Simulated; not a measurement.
# HfTeS: the cost of one run

Computed with an electronic-structure code (DFT PBE+D3(BJ), scalar-relativistic, plane waves, PAW, unless a step's input says otherwise).

17 further runs of the same task are left out: 17 set aside as unsound or not needed.

## Step 1: The starting structure

It takes space group P3m1 (No. 156, trigonal). The conventional cell has a = 3.584 Å, b = 3.584 Å, c = 32.000 Å, α = 90.00°, β = 90.00°, γ = 120.00°. Hf (site symmetry 3m) is surrounded by 3 S at 2.48 Å and 3 Te at 2.85 Å. S (site symmetry 3m) is surrounded by 3 Hf at 2.48 Å. Around Te (site symmetry 3m) lie 3 Hf at 2.85 Å.

Coordinates:

```
Hf S Te
1.0
     3.58400    0.00000    0.00000
    -1.79200    3.10384    0.00000
     0.00000    0.00000   32.00000
Hf S Te
1 1 1
Direct
  0.00000 0.00000 0.50606
  0.33333 0.66667 0.54901
  0.33333 0.66667 0.44476
```

This is the geometry of the first run shown, built on a cell relaxed beforehand with the same method.

## Step 2: What is varied

Atoms count from 1 in the order of the input.

The lattice constant and the thickness of a sheet are varied, nothing relaxed.

- lattice constant a of the sheet (both vectors scaled alike): 7 values from 3.535 to 3.829 Å
- thickness: height of S2 above Te3, all heights scaled alike: 7 values from 3.218 to 3.571 Å

Nothing else is relaxed. Points are written as (first, second).

## Step 3: Grid point (3.584 Å, 3.336 Å)

Along c the cell is not periodic, so the sheet has no images above or below.

Contents of input.yaml:

```yaml
crystal:
  lattice:
    - [3.584, 0.0, 0.0]
    - [-1.792, 3.1038350472, 0.0]
    - [0.0, 0.0, 32.0]
  atoms:
    - { symbol: Hf, position: [0.0, 0.0, 0.5060628989] }
    - { symbol: S, position: [0.3333333333, 0.6666666667, 0.5490131203] }
    - { symbol: Te, position: [0.3333333333, 0.6666666667, 0.4447631203] }
  periodic: [true, true, false]
basis:
  ecutwfc: 420
kpoints:
  mp_grid: { grid: [12, 12, 1] }
hamiltonian:
  xc: pbe
  dispersion: d3bj
scf:
  occupations: { method: gaussian, width: 0.01 }
output:
  forces: true
  stress: true
  eigenvalues: true
```

Command:

```bash
$ dft run input.yaml --threads 1 --pin off --max-ram 3072MiB --backend cpu --events-out ev --progress --plain --runs-dir out
```

Q: Estimate wall time and peak memory on 1 thread of Arm Neoverse V1, shared host.

About 25 s, with a peak of 0.54 GiB.
